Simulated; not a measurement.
# SnGeSe2: properties of a relaxed candidate, part 4 of 4

This session takes a relaxed cell of SnGeSe2 and sets out to compute bands, density of states and charges, tighten the relaxation, test it by its phonons and get its elastic tensor.

DFT PBE, scalar-relativistic, plane waves, PAW. The steps go on from the part before.

**6. Elastic constants, atoms relaxed**

The input, input.yaml:

```yaml
crystal:
  lattice:
    - [2.5013240579, 1.4441401181, 5.4198957263]
    - [-2.5013240579, 1.4441401181, 5.4198957263]
    - [0.0, -2.8882802363, 5.4198957263]
  atoms:
    - { symbol: Sn, position: [0.218192278, 0.218192278, 0.218192278] }
    - { symbol: Ge, position: [0.7288869843, 0.7288869843, 0.7288869843] }
    - { symbol: Se, position: [0.8857716178, 0.8857716178, 0.8857716178] }
    - { symbol: Se, position: [0.38828602, 0.38828602, 0.38828602] }
basis:
  ecutwfc: 420
kpoints:
  mp_grid: { grid: [6, 6, 6] }
hamiltonian:
  xc: pbe
scf:
  occupations: { method: fixed }
output:
  forces: true
  stress: true
  eigenvalues: true
  polarization: {}
elastic:
  mode: relaxed_ion
  stencil: two_point
```

On the command line:

```sh
$ dft run input.yaml --threads 1 --pin off --max-ram 2560MiB --backend cpu --events-out ev --progress --plain --runs-dir out
```

Standard output:

```text
Warning: RAYON_NUM_THREADS=1 ignored (pool sized by the plan → 1); use --threads N
Engine: dft, aarch64-unknown-linux-gnu
Pseudopotentials: kind: paw
Pseudopotential: Sn, paw, valence charge 14, recommended cutoff 420 eV (normal), Sn.paw
Pseudopotential: Ge, paw, valence charge 14, recommended cutoff 420 eV (normal), Ge.paw
Pseudopotential: Se, paw, valence charge 16, recommended cutoff 420 eV (normal), Se.paw
Functional definition: PBE
  parameter kappa = 0.804
  parameter beta = 0.06672455060314922
  exchange = pbe_x(kappa = kappa, mu = beta*pi^2/3)
  correlation = pbe_c(beta = beta)
Crystal: 4 atoms, lattice volume = 117.469 Å³
Basis set: ecut = 420 eV, 2323 PW (Γ), exchange–correlation on 90×90×90 points (8 copies of the dense FFT grid, shifted against one another)
Bands: 36, of which v1, the nominal top of the filled ones, is band 30 counted from 1 (29 counted from 0)
Symmetry: 6 space group operations
Space group: R3m (ITA 160), of the structure as read, at distance tolerance 4.9e-5 Å
k-points: 32 of 216 (time reversal used)
Non-local potential: Sn, projectors of the file, l = 0: 2, l = 1: 2, l = 2: 2, l = 3: 2
Non-local potential: Ge, projectors of the file, l = 0: 2, l = 1: 2, l = 2: 3, l = 3: 1
Non-local potential: Se, projectors of the file, l = 0: 2, l = 1: 2, l = 2: 3, l = 3: 1
PAW form: soft (Blöchl's): semilocal exchange-correlation on the pseudo side does not see the compensation charge
PAW one-centre angular grid: Sn, 590 points (default); XC on 64 Gauss nodes
PAW one-centre angular grid: Ge, 590 points (default); XC on 64 Gauss nodes
PAW one-centre angular grid: Se, 590 points (default); XC on 64 Gauss nodes
Initial density: superposition of atomic densities (neutral atoms: chi_scale 0, normalization atom), corrected by the library's trained network
Initial wavefunctions: pseudopotential atomic-orbital guess
Functional: x = pbe(κ = 0.804, μ = 0.2195149727645171), c = pbe(β = 0.06672455060314922)
SCF iter   1: F=—  HF=-21258.195642 eV  |F-HF|=—  |Δ(HF+E_count)|=         —  Δρ=1.82e-3  dr2=9.08e-3  ethr=1.77e-3  ⟨swp⟩=5.0  Hψ=3846  notcnv=0  defer=125
preconditioner: auto → Resta (q_TF=auto, 2.439 Å⁻¹)  ε∞=4.3  [insulator: Δε(μ)=1.036 eV  Ē_g=8.391 eV  n_scr=28 (ndim 8)  ℏωp=15.3 eV  f_vac=0.066  ε∞_Penn≈4.3]
SCF iter   2: F=—  HF=-21258.193465 eV  |F-HF|=—  |Δ(HF+E_count)|=   2.18e-3  Δρ=9.73e-4  dr2=2.05e-3  ethr=1.51e-5  ⟨swp⟩=2.2  Hψ=1869  notcnv=0  defer=128
SCF iter   3: F=—  HF=-21258.193609 eV  |F-HF|=—  |Δ(HF+E_count)|=   1.45e-4  Δρ=3.69e-4  dr2=3.33e-4  ethr=3.41e-6  ⟨swp⟩=3.0  Hψ=2127  notcnv=0  defer=128
SCF iter   4: F=—  HF=-21258.193675 eV  |F-HF|=—  |Δ(HF+E_count)|=   6.50e-5  Δρ=1.54e-4  dr2=4.78e-5  ethr=5.55e-7  ⟨swp⟩=2.0  Hψ=1799  notcnv=0  defer=126
SCF iter   5: F=—  HF=-21258.193717 eV  |F-HF|=—  |Δ(HF+E_count)|=   4.21e-5  Δρ=6.43e-5  dr2=6.47e-6  ethr=7.96e-8  ⟨swp⟩=2.0  Hψ=1743  notcnv=0  defer=49
SCF iter   6: F=—  HF=-21258.193720 eV  |F-HF|=—  |Δ(HF+E_count)|=   3.78e-6  Δρ=2.92e-5  dr2=1.46e-6  ethr=1.08e-8  ⟨swp⟩=2.0  Hψ=1747  notcnv=0  defer=49
SCF iter   7: F=—  HF=-21258.193701 eV  |F-HF|=—  |Δ(HF+E_count)|=   1.97e-5  Δρ=1.04e-5  dr2=1.67e-7  ethr=2.44e-9  ⟨swp⟩=2.0  Hψ=1743  notcnv=0  defer=49
SCF iter   8: F=—  HF=-21258.193701 eV  |F-HF|=—  |Δ(HF+E_count)|=   1.23e-7  Δρ=3.58e-6  dr2=1.98e-8  ethr=2.78e-10  ⟨swp⟩=2.0  Hψ=2063  notcnv=0  defer=49
SCF iter   9: F=—  HF=-21258.193701 eV  |F-HF|=—  |Δ(HF+E_count)|=   4.46e-8  Δρ=1.01e-6  dr2=1.37e-9  ethr=3.30e-11  ⟨swp⟩=2.0  Hψ=2063  notcnv=0  defer=49
SCF iter  10: F=—  HF=-21258.193701 eV  |F-HF|=—  |Δ(HF+E_count)|=   3.26e-9  Δρ=3.78e-7  dr2=2.21e-10  ethr=2.28e-12  ⟨swp⟩=2.0  Hψ=1903  notcnv=0  defer=49
SCF iter  11: F=—  HF=-21258.193701 eV  |F-HF|=—  |Δ(HF+E_count)|=  2.55e-11  Δρ=1.44e-7  dr2=3.67e-11  ethr=3.69e-13 (applied; sched 1.00e-12)  ⟨swp⟩=2.0  Hψ=1903  notcnv=0  defer=49
SCF iter  12: F=—  HF=-21258.193701 eV  |F-HF|=—  |Δ(HF+E_count)|=  4.37e-11  Δρ=4.89e-8  dr2=4.04e-12  ethr=6.11e-14 (applied; sched 1.00e-12)  ⟨swp⟩=2.0  Hψ=1903  notcnv=0  defer=49
SCF iter  13: F=—  HF=-21258.193701 eV  |F-HF|=—  |Δ(HF+E_count)|=  1.46e-11  Δρ=1.33e-8  dr2=3.52e-13  ethr=6.74e-15 (applied; sched 1.00e-12)  ⟨swp⟩=2.0  Hψ=1423  notcnv=0  defer=49
SCF iter  14: F=-21258.193701 eV  HF=-21258.193701 eV  |F-HF|=0.00e0  |Δ(HF+E_count)|=    0.00e0  Δρ=4.31e-9  dr2=2.77e-14  ethr=1.00e-12  ⟨swp⟩=11.2  Hψ=5401  notcnv=0
SCF 1 converged in 14 iterations: F = -21258.193701 eV  dr2 = 2.77e-14
relax step   1: F+E_penalty+E_count = -21258.19370086 eV  Δ(F+E_penalty+E_count) = +0.000e0 eV  max|allowed force component| = 6.289e-4 eV/Å  Δτ_max = 0.0000 Å  (14 SCF iters, accepted)
Initial density: handed on by an earlier stage of this run
Initial wavefunctions: pseudopotential atomic-orbital guess (no wavefunctions were taken with the density)
iter 1 solved again at ethr=5.23e-7 eV; its pass at ethr=3.10e-3 eV (dr2=3.14e-4 eV) is discarded
SCF iter   1: F=—  HF=-21258.193808 eV  |F-HF|=—  |Δ(HF+E_count)|=         —  Δρ=5.28e-4  dr2=2.14e-4  ethr=5.23e-7  ⟨swp⟩=2.1  Hψ=6125  notcnv=0  defer=127
preconditioner: auto → Resta (q_TF=auto, 2.439 Å⁻¹)  ε∞=4.3  [insulator: Δε(μ)=0.989 eV  Ē_g=8.387 eV  n_scr=28 (ndim 8)  ℏωp=15.3 eV  f_vac=0.072  ε∞_Penn≈4.3]
SCF iter   2: F=—  HF=-21258.193731 eV  |F-HF|=—  |Δ(HF+E_count)|=   7.77e-5  Δρ=2.23e-4  dr2=3.22e-5  ethr=3.57e-7  ⟨swp⟩=2.0  Hψ=1543  notcnv=0  defer=126
SCF iter   3: F=—  HF=-21258.193720 eV  |F-HF|=—  |Δ(HF+E_count)|=   1.01e-5  Δρ=1.76e-5  dr2=1.26e-7  ethr=5.36e-8  ⟨swp⟩=2.0  Hψ=2070  notcnv=0  defer=104
SCF iter   4: F=—  HF=-21258.193701 eV  |F-HF|=—  |Δ(HF+E_count)|=   1.96e-5  Δρ=6.45e-6  dr2=3.77e-8  ethr=2.09e-10  ⟨swp⟩=2.0  Hψ=2063  notcnv=0  defer=49
SCF iter   5: F=—  HF=-21258.193701 eV  |F-HF|=—  |Δ(HF+E_count)|=   3.86e-8  Δρ=1.34e-6  dr2=2.93e-9  ethr=6.28e-11  ⟨swp⟩=2.0  Hψ=2063  notcnv=0  defer=49
SCF iter   6: F=—  HF=-21258.193701 eV  |F-HF|=—  |Δ(HF+E_count)|=  9.90e-10  Δρ=6.18e-7  dr2=8.25e-10  ethr=4.88e-12  ⟨swp⟩=2.0  Hψ=2063  notcnv=0  defer=49
SCF iter   7: F=—  HF=-21258.193701 eV  |F-HF|=—  |Δ(HF+E_count)|=  2.00e-10  Δρ=2.45e-7  dr2=1.63e-10  ethr=1.37e-12  ⟨swp⟩=2.0  Hψ=1743  notcnv=0  defer=49
SCF iter   8: F=—  HF=-21258.193701 eV  |F-HF|=—  |Δ(HF+E_count)|=  1.16e-10  Δρ=9.41e-8  dr2=2.00e-11  ethr=2.72e-13 (applied; sched 1.00e-12)  ⟨swp⟩=2.0  Hψ=1743  notcnv=0  defer=49
SCF iter   9: F=—  HF=-21258.193701 eV  |F-HF|=—  |Δ(HF+E_count)|=  1.09e-11  Δρ=3.51e-8  dr2=2.28e-12  ethr=3.34e-14 (applied; sched 1.00e-12)  ⟨swp⟩=2.0  Hψ=2050  notcnv=0  defer=49
SCF iter  10: F=—  HF=-21258.193701 eV  |F-HF|=—  |Δ(HF+E_count)|=  3.64e-12  Δρ=1.38e-8  dr2=3.28e-13  ethr=3.81e-15 (applied; sched 1.00e-12)  ⟨swp⟩=2.0  Hψ=1903  notcnv=0  defer=49
SCF iter  11: F=-21258.193701 eV  HF=-21258.193701 eV  |F-HF|=7.28e-12  |Δ(HF+E_count)|=  3.64e-12  Δρ=4.06e-9  dr2=2.33e-14  ethr=1.00e-12  ⟨swp⟩=4.8  Hψ=3858  notcnv=0
SCF 2 converged in 11 iterations: F = -21258.193701 eV  dr2 = 2.33e-14
relax step   2: F+E_penalty+E_count = -21258.19370092 eV  Δ(F+E_penalty+E_count) = -5.704e-8 eV  max|allowed force component| = 1.956e-4 eV/Å  Δτ_max = 0.0001 Å  (11 SCF iters, accepted)
Initial wavefunctions: those handed on with the density
iter 1 solved again at ethr=1.51e-11 eV; its pass at ethr=3.10e-3 eV (dr2=9.04e-9 eV) is discarded
SCF iter   1: F=—  HF=-21258.193699 eV  |F-HF|=—  |Δ(HF+E_count)|=         —  Δρ=2.43e-6  dr2=6.50e-9  ethr=1.51e-11  ⟨swp⟩=2.0  Hψ=4540  notcnv=0  defer=49
SCF iter   2: F=—  HF=-21258.193701 eV  |F-HF|=—  |Δ(HF+E_count)|=   1.62e-6  Δρ=1.10e-6  dr2=1.04e-9  ethr=1.08e-11  ⟨swp⟩=2.1  Hψ=1352  notcnv=0  defer=49
SCF iter   3: F=—  HF=-21258.193701 eV  |F-HF|=—  |Δ(HF+E_count)|=  2.47e-10  Δρ=2.37e-7  dr2=6.47e-11  ethr=1.74e-12  ⟨swp⟩=2.0  Hψ=1839  notcnv=0  defer=49
SCF iter   4: F=—  HF=-21258.193701 eV  |F-HF|=—  |Δ(HF+E_count)|=  7.28e-12  Δρ=8.48e-8  dr2=9.51e-12  ethr=1.08e-13 (applied; sched 1.00e-12)  ⟨swp⟩=2.0  Hψ=1743  notcnv=0  defer=49
SCF iter   5: F=—  HF=-21258.193701 eV  |F-HF|=—  |Δ(HF+E_count)|=    0.00e0  Δρ=2.86e-8  dr2=1.31e-12  ethr=1.59e-14 (applied; sched 1.00e-12)  ⟨swp⟩=2.0  Hψ=1743  notcnv=0  defer=49
SCF iter   6: F=—  HF=-21258.193701 eV  |F-HF|=—  |Δ(HF+E_count)|=  3.64e-12  Δρ=1.08e-8  dr2=3.20e-13  ethr=2.18e-15 (applied; sched 1.00e-12)  ⟨swp⟩=2.0  Hψ=1743  notcnv=0  defer=49
SCF iter   7: F=-21258.193701 eV  HF=-21258.193701 eV  |F-HF|=3.64e-12  |Δ(HF+E_count)|=    0.00e0  Δρ=4.16e-9  dr2=4.08e-14  ethr=1.00e-12  ⟨swp⟩=4.0  Hψ=3687  notcnv=0
SCF 3 converged in 7 iterations: F = -21258.193701 eV  dr2 = 4.08e-14
relax step   3: F+E_penalty+E_count = -21258.19370092 eV  Δ(F+E_penalty+E_count) = -1.848e-9 eV  max|allowed force component| = 7.046e-5 eV/Å  Δτ_max = 0.0000 Å  (7 SCF iters, accepted)
[... 9 lines left out ...]
relax step   4: F+E_penalty+E_count = -21258.19370092 eV  Δ(F+E_penalty+E_count) = -1.797e-9 eV  max|allowed force component| = 5.868e-7 eV/Å  Δτ_max = 0.0000 Å  (7 SCF iters, accepted)
[... 32 lines left out ...]
relax step   1: F+E_penalty+E_count = -21258.19362741 eV  Δ(F+E_penalty+E_count) = +0.000e0 eV  max|allowed force component| = 7.009e-3 eV/Å  Δτ_max = 0.0000 Å  (13 SCF iters, accepted)
[... 13 lines left out ...]
relax step   2: F+E_penalty+E_count = -21258.19363747 eV  Δ(F+E_penalty+E_count) = -1.006e-5 eV  max|allowed force component| = 2.004e-3 eV/Å  Δτ_max = 0.0017 Å  (10 SCF iters, accepted)
[... 11 lines left out ...]
relax step   3: F+E_penalty+E_count = -21258.19363810 eV  Δ(F+E_penalty+E_count) = -6.390e-7 eV  max|allowed force component| = 1.839e-4 eV/Å  Δτ_max = 0.0003 Å  (9 SCF iters, accepted)
[... 8 lines left out ...]
relax step   4: F+E_penalty+E_count = -21258.19363811 eV  Δ(F+E_penalty+E_count) = -9.120e-9 eV  max|allowed force component| = 1.253e-4 eV/Å  Δτ_max = 0.0001 Å  (7 SCF iters, accepted)
[... 8 lines left out ...]
relax step   5: F+E_penalty+E_count = -21258.19363812 eV  Δ(F+E_penalty+E_count) = -4.089e-9 eV  max|allowed force component| = 2.189e-6 eV/Å  Δτ_max = 0.0000 Å  (7 SCF iters, accepted)
iter 1 solved again at ethr=1.00e-12 eV; its pass at ethr=3.10e-3 eV (dr2=3.26e-12 eV) is discarded
SCF iter   1: F=—  HF=-21258.193637 eV  |F-HF|=—  |Δ(HF+E_count)|=         —  Δρ=5.61e-8  dr2=1.56e-12  ethr=1.00e-12  ⟨swp⟩=2.2  Hψ=8797  notcnv=0  defer=107
preconditioner: auto → Resta (q_TF=auto, 2.440 Å⁻¹)  ε∞=4.3  [insulator: Δε(μ)=0.977 eV  Ē_g=8.394 eV  n_scr=28 (ndim 8)  ℏωp=15.3 eV  f_vac=0.072  ε∞_Penn≈4.3]
SCF iter   2: F=—  HF=-21258.193638 eV  |F-HF|=—  |Δ(HF+E_count)|=   1.61e-6  Δρ=2.70e-8  dr2=4.54e-13  ethr=2.61e-15 (applied; sched 1.00e-12)  ⟨swp⟩=3.0  Hψ=5465  notcnv=0  defer=107
SCF iter   3: F=—  HF=-21258.193638 eV  |F-HF|=—  |Δ(HF+E_count)|=  3.64e-12  Δρ=1.77e-8  dr2=1.77e-13  ethr=7.56e-16 (applied; sched 1.00e-12)  ⟨swp⟩=2.0  Hψ=2752  notcnv=0  defer=107
SCF iter   4: F=-21258.193638 eV  HF=-21258.193638 eV  |F-HF|=7.28e-12  |Δ(HF+E_count)|=    0.00e0  Δρ=1.10e-8  dr2=6.27e-14  ethr=1.00e-12  ⟨swp⟩=4.0  Hψ=7250  notcnv=0
SCF 11 converged in 4 iterations: F = -21258.193638 eV  dr2 = 6.27e-14
NSCF: frozen V_eff on 70 k-points
NSCF: frozen V_eff on 146 k-points
NSCF: frozen V_eff on 110 k-points
NSCF: frozen V_eff on 3 k-points
Crystal: 4 atoms, lattice volume = 117.703 Å³
Basis set: ecut = 420 eV, 2335 PW (Γ), exchange–correlation on 90×90×90 points (8 copies of the dense FFT grid, shifted against one another)
iter 1 solved again at ethr=1.34e-5 eV; its pass at ethr=3.10e-3 eV (dr2=8.06e-3 eV) is discarded
SCF iter   1: F=—  HF=-21258.196543 eV  |F-HF|=—  |Δ(HF+E_count)|=         —  Δρ=4.03e-3  dr2=7.43e-3  ethr=1.34e-5  ⟨swp⟩=2.0  Hψ=11468  notcnv=0  defer=270
preconditioner: auto → Resta (q_TF=auto, 2.438 Å⁻¹)  ε∞=4.3  [insulator: Δε(μ)=1.000 eV  Ē_g=8.378 eV  n_scr=28 (ndim 8)  ℏωp=15.3 eV  f_vac=0.072  ε∞_Penn≈4.3]
SCF iter   2: F=—  HF=-21258.194293 eV  |F-HF|=—  |Δ(HF+E_count)|=   2.25e-3  Δρ=1.99e-3  dr2=1.74e-3  ethr=1.24e-5  ⟨swp⟩=3.0  Hψ=3837  notcnv=0  defer=272
SCF iter   3: F=—  HF=-21258.193674 eV  |F-HF|=—  |Δ(HF+E_count)|=   6.20e-4  Δρ=2.96e-4  dr2=7.07e-5  ethr=2.90e-6  ⟨swp⟩=2.0  Hψ=3701  notcnv=0  defer=272
SCF iter   4: F=—  HF=-21258.193635 eV  |F-HF|=—  |Δ(HF+E_count)|=   3.90e-5  Δρ=7.60e-5  dr2=5.38e-6  ethr=1.18e-7  ⟨swp⟩=2.0  Hψ=4377  notcnv=0  defer=107
SCF iter   5: F=—  HF=-21258.193618 eV  |F-HF|=—  |Δ(HF+E_count)|=   1.66e-5  Δρ=2.46e-5  dr2=7.13e-7  ethr=8.97e-9  ⟨swp⟩=2.1  Hψ=3749  notcnv=0  defer=107
SCF iter   6: F=—  HF=-21258.193618 eV  |F-HF|=—  |Δ(HF+E_count)|=   1.37e-7  Δρ=7.30e-6  dr2=1.06e-7  ethr=1.19e-9  ⟨swp⟩=2.0  Hψ=3701  notcnv=0  defer=107
SCF iter   7: F=—  HF=-21258.193618 eV  |F-HF|=—  |Δ(HF+E_count)|=   2.80e-8  Δρ=3.56e-6  dr2=2.28e-8  ethr=1.76e-10  ⟨swp⟩=2.0  Hψ=4381  notcnv=0  defer=107
SCF iter   8: F=—  HF=-21258.193618 eV  |F-HF|=—  |Δ(HF+E_count)|=   2.66e-8  Δρ=9.89e-7  dr2=2.16e-9  ethr=3.80e-11  ⟨swp⟩=3.0  Hψ=4041  notcnv=0  defer=107
SCF iter   9: F=—  HF=-21258.193618 eV  |F-HF|=—  |Δ(HF+E_count)|=   4.13e-9  Δρ=3.43e-7  dr2=2.20e-10  ethr=3.60e-12  ⟨swp⟩=2.0  Hψ=4381  notcnv=0  defer=107
SCF iter  10: F=—  HF=-21258.193618 eV  |F-HF|=—  |Δ(HF+E_count)|=  4.44e-10  Δρ=1.71e-7  dr2=5.65e-11  ethr=3.67e-13 (applied; sched 1.00e-12)  ⟨swp⟩=2.0  Hψ=4381  notcnv=0  defer=107
SCF iter  11: F=—  HF=-21258.193618 eV  |F-HF|=—  |Δ(HF+E_count)|=  1.09e-11  Δρ=6.55e-8  dr2=6.59e-12  ethr=9.41e-14 (applied; sched 1.00e-12)  ⟨swp⟩=2.0  Hψ=4381  notcnv=0  defer=107
SCF iter  12: F=—  HF=-21258.193618 eV  |F-HF|=—  |Δ(HF+E_count)|=  1.09e-11  Δρ=1.71e-8  dr2=3.90e-13  ethr=1.10e-14 (applied; sched 1.00e-12)  ⟨swp⟩=2.0  Hψ=4041  notcnv=0  defer=107
SCF iter  13: F=-21258.193618 eV  HF=-21258.193618 eV  |F-HF|=7.28e-12  |Δ(HF+E_count)|=  7.28e-12  Δρ=4.83e-9  dr2=3.45e-14  ethr=1.00e-12  ⟨swp⟩=5.0  Hψ=8806  notcnv=0
SCF 12 converged in 13 iterations: F = -21258.193618 eV  dr2 = 3.45e-14
relax step   1: F+E_penalty+E_count = -21258.19361836 eV  Δ(F+E_penalty+E_count) = +0.000e0 eV  max|allowed force component| = 6.791e-3 eV/Å  Δτ_max = 0.0000 Å  (13 SCF iters, accepted)
Step cancelled. What follows is not a result of the run: it is the report of the last solve that finished, which converged after 13 SCF iterations.
Free energy (F): -21258.193618 eV
Harris-Foulkes:  -21258.193618 eV  (|F-HF|=7.28e-12)
Internal energy: -21258.193618 eV  (E = F + TS)
E sigma→0 (E₀):  -21258.193618 eV
Fermi energy:    6.829647 eV
--- Per-component energies (eV) ---
  E_band       = -1107.003328
  E_kinetic    = 528.735520
  E_local      = -8817.532583  (includes V_loc(G=0)·N_el)
  E_nonlocal   = -810.803185
  E_hartree    = 4280.951640
  E_xc         = -665.566581
  E_vxc        = -354.831903  (∫ρ·V_xc dr)
  E_paw        = -9969.667544  (= ΣΔE_a)
  E_vpaw       = -214.473584  (= ΣTr[D̂ρ^β])
  E_aug_tail   = -0.000880  (compensation charges beyond the density's cutoff)
  E_ewald      = -5804.310006
  E_smearing   = -0.000000  (= −TS)
  E_closure    = 0.000000  (closes the sum)
  Σ components = -21258.193618   (vs F -21258.193618, Δ=0.00e0)
--- Forces (eV/Å), atoms counted from 1 ---
  atom   1  Sn     0.00000000     0.00619887     0.00333013
  atom   2  Ge     0.00000000    -0.00084308     0.00499904
  atom   3  Se    -0.00000000    -0.00679093    -0.00567491
  atom   4  Se    -0.00000000     0.00143514    -0.00265431
  max |Σ_I F_I| component: 4.76e-8 eV/Å
End of that report.
Error: SIGTERM received: cancelled by the caller after 1 completed ionic steps
```

Wall time 4.9 min (1 thread of Arm Neoverse V2, shared host).

It was stopped at the time limit.

**7. Results**

What follows sums up all 4 parts.

| quantity | value |
| --- | --- |
| gap | 0.88 eV, indirect on the path |
| Bader charges | Sn +0.83, Ge +0.62, Se -0.75 to -0.70 e |

It has a gap of 0.88 eV, with the valence top between Γ and S0 and the conduction bottom between Γ and S0 on the path. Of the projected weight, the top eV of the valence band is Se 4p (58 %) and Sn 5s (14 %), and the lowest eV of the conduction band Ge 4p (46 %) and Sn 5p (24 %). Bader charges of up to 0.8 e point to polar bonding. The path finds a smaller gap than the mesh does.

Spin-orbit coupling is left out, though the cell holds Sn; it can move the gap.
